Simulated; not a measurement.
# Sb2Pt3: one candidate structure

Aim: relax Sb2Pt3 from this start, Zr3Ga2 type (P4/mbm, No. 127), and see where it ends.

Method: DFT PBE, scalar-relativistic, plane waves, PAW.

## 1. The system as given

The structure is tetragonal, space group P4/mbm (No. 127). The conventional cell has a = 7.472 Å, b = 7.472 Å, c = 3.754 Å, α = 90.00°, β = 90.00°, γ = 90.00°. Sb (site symmetry m2m) has 1 Sb at 2.54 Å and 8 Pt at 2.83 to 2.98 Å as nearest neighbours. Pt (site symmetry 4/m) has 4 Sb at 2.98 Å and 8 Pt at 3.32 Å as nearest neighbours. Pt (site symmetry m2m) is surrounded by 6 Sb at 2.83 to 2.96 Å.

Structure file:

```cif
data_structure
_symmetry_space_group_name_H-M 'P 1'
_symmetry_Int_Tables_number 1
_cell_length_a 7.4725
_cell_length_b 7.4725
_cell_length_c 3.7540
_cell_angle_alpha 90.000
_cell_angle_beta 90.000
_cell_angle_gamma 90.000
_cell_volume 209.62
loop_
_atom_site_label
_atom_site_type_symbol
_atom_site_fract_x
_atom_site_fract_y
_atom_site_fract_z
_atom_site_occupancy
Sb1 Sb 0.38000 0.88000 0.00000 1
Sb2 Sb 0.12000 0.38000 0.00000 1
Sb3 Sb 0.62000 0.12000 0.00000 1
Sb4 Sb 0.88000 0.62000 0.00000 1
Pt1 Pt 0.00000 0.00000 0.00000 1
Pt2 Pt 0.50000 0.50000 0.00000 1
Pt3 Pt 0.18000 0.68000 0.50000 1
Pt4 Pt 0.32000 0.18000 0.50000 1
Pt5 Pt 0.82000 0.32000 0.50000 1
Pt6 Pt 0.68000 0.82000 0.50000 1
```

## 2. Probe: one point at the start

File input.yaml:

```yaml
crystal:
  lattice:
    - [7.4724908417, 0.0, 0.0]
    - [0.0, 7.4724908417, 0.0]
    - [0.0, 0.0, 3.7540394867]
  atoms:
    - { symbol: Sb, position: [0.38, 0.88, 0.0] }
    - { symbol: Sb, position: [0.12, 0.38, 0.0] }
    - { symbol: Sb, position: [0.62, 0.12, 0.0] }
    - { symbol: Sb, position: [0.88, 0.62, 0.0] }
    - { symbol: Pt, position: [0.0, 0.0, 0.0] }
    - { symbol: Pt, position: [0.5, 0.5, 0.0] }
    - { symbol: Pt, position: [0.18, 0.68, 0.5] }
    - { symbol: Pt, position: [0.32, 0.18, 0.5] }
    - { symbol: Pt, position: [0.82, 0.32, 0.5] }
    - { symbol: Pt, position: [0.68, 0.82, 0.5] }
basis:
  ecutwfc: 420
kpoints:
  mp_grid: { grid: [4, 4, 6] }
hamiltonian:
  xc: pbe
scf:
  occupations: { method: gaussian, width: 0.1 }
  lower_state_search: "off"
output:
  forces: true
  stress: true
  eigenvalues: true
```

The run is started by

```console
> dft run input.yaml --threads 1 --pin off --max-ram 2560MiB --backend cpu --events-out ev --progress --plain --runs-dir out
```

Output (excerpt; [...] marks lines left out):

```text
[...]
SCF converged after 7 iterations
Free energy (F): -101072.469062 eV
[...]
E sigma→0 (E₀):  -101072.459230 eV
Entropy (-TS):   -0.019665 eV (-1.966 meV/atom)
Fermi energy:    15.589234 eV
[...]
--- Forces (eV/Å), atoms counted from 1 ---
  atom   1  Sb    -3.13234844    -3.13234844     0.00000000
  atom   2  Sb     3.13234844    -3.13234844     0.00000000
  atom   3  Sb     3.13234844     3.13234844     0.00000000
  atom   4  Sb    -3.13234844     3.13234844     0.00000000
  atom   5  Pt     0.00000000     0.00000000     0.00000000
  atom   6  Pt     0.00000000    -0.00000000     0.00000000
  atom   7  Pt     0.15038237     0.15038237     0.00000000
  atom   8  Pt    -0.15038237     0.15038237     0.00000000
[...]
--- Stress (GPa, compression-positive) ---
       -2.603409       0.000000       0.000000
        0.000000      -2.603409       0.000000
        0.000000       0.000000      -7.011583
  P = ⅓ Tr σ = -4.0728 GPa (-40.728 kbar)
--- Band table (eV; the first three rows and the last of 24) ---
[...]
```

Wall time 42 s (1 thread of an x86-64 CPU, shared host); peak memory 0.76 GiB.

The probe gives pressure -4.1 GPa, largest force 4.43 eV/Å, gap on this mesh none (metal). With stress or forces this large, a rough relaxation on a coarse mesh goes ahead of the careful one.

(Part 1 of 4 ends here.)
